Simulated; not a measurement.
# HfO2: what a guessed cell relaxes into

Aim: relax a trial structure of HfO2 and see where it ends.

Method: DFT PBE, scalar-relativistic, plane waves, PAW.

## 1. Starting point

The structure is trigonal, space group R-3m (No. 166). The conventional cell has a = 8.933 Å, b = 8.933 Å, c = 7.787 Å, α = 90.00°, β = 90.00°, γ = 120.00°. Around Hf (site symmetry 2/m) lie 6 O at 2.39 to 2.40 Å. Around O (site symmetry m) lie 3 Hf at 2.39 to 2.40 Å.

Structure file:

```
CELL_PARAMETERS angstrom
4.46646 2.57871 2.59569
-4.46646 2.57871 2.59569
0.00000 -5.15742 2.59569
ATOMIC_POSITIONS crystal
Hf 0.50000 0.50000 0.00000
Hf 0.00000 0.50000 0.50000
Hf 0.50000 0.00000 0.50000
O 0.22731 0.63663 0.22731
O 0.22731 0.22731 0.63663
O 0.63663 0.22731 0.22731
O 0.77269 0.36337 0.77269
O 0.36337 0.77269 0.77269
O 0.77269 0.77269 0.36337
```

The cell is invented: 3-, 6-connected net, the two elements on its two kinds of vertex (R-3m, No. 166). Lengths come from tabulated atomic sizes and are only a guess.

## 2. Probe: one point on a coarse mesh

Contents of input.yaml:

```yaml
crystal:
  lattice:
    - [4.46645979, 2.57871176, 2.59569491]
    - [-4.46645979, 2.57871176, 2.59569491]
    - [0.0, -5.15742353, 2.59569491]
  atoms:
    - { symbol: Hf, position: [0.5, 0.5, 0.0] }
    - { symbol: Hf, position: [0.0, 0.5, 0.5] }
    - { symbol: Hf, position: [0.5, 0.0, 0.5] }
    - { symbol: O, position: [0.2273139, 0.63663018, 0.2273139] }
    - { symbol: O, position: [0.2273139, 0.2273139, 0.63663018] }
    - { symbol: O, position: [0.63663018, 0.2273139, 0.2273139] }
    - { symbol: O, position: [0.7726861, 0.36336982, 0.7726861] }
    - { symbol: O, position: [0.36336982, 0.7726861, 0.7726861] }
    - { symbol: O, position: [0.7726861, 0.7726861, 0.36336982] }
basis:
  ecutwfc: 420
kpoints:
  mp_grid: { grid: [3, 3, 3] }
hamiltonian:
  xc: pbe
scf:
  occupations: { method: gaussian, width: 0.1 }
  lower_state_search: "off"
output:
  forces: true
  stress: true
  eigenvalues: true
```

The run is started by

```bash
$ dft run input.yaml --threads 1 --pin off --max-ram 2560MiB --backend cpu --events-out ev --progress --plain --runs-dir out
```

Log, cut to the lines that bear on the results:

```text
[...]
SCF converged after 8 iterations
Free energy (F): -50574.668049 eV
[...]
E sigma→0 (E₀):  -50574.668049 eV
Fermi energy:    7.219658 eV
[...]
--- Forces (eV/Å), atoms counted from 1 ---
  atom   1  Hf     0.00000000     0.00000000    -0.00000000
  atom   2  Hf     0.00000000     0.00000000    -0.00000000
  atom   3  Hf     0.00000000     0.00000000     0.00000000
  atom   4  O      1.04768560    -0.60488156     1.45924090
  atom   5  O      0.00000000     1.20976313     1.45924090
  atom   6  O     -1.04768560    -0.60488156     1.45924090
  atom   7  O     -1.04768560     0.60488156    -1.45924090
  atom   8  O      1.04768560     0.60488156    -1.45924090
[...]
--- Stress (GPa, compression-positive) ---
      -33.371245      -0.000000       0.000000
       -0.000000     -33.371245      -0.000000
        0.000000      -0.000000     -29.590946
  P = ⅓ Tr σ = -32.1111 GPa (-321.111 kbar)
--- Band table (eV; the first three rows and the last of 6) ---
[...]
```

Wall time 4.1 s (1 thread of Arm Neoverse V2, shared host); peak memory 0.47 GiB.

From the probe: pressure -32.1 GPa, largest force 1.90 eV/Å, gap on this mesh 1.79 eV. A cheap, loose relaxation comes first.

[end of part 1 of 3]
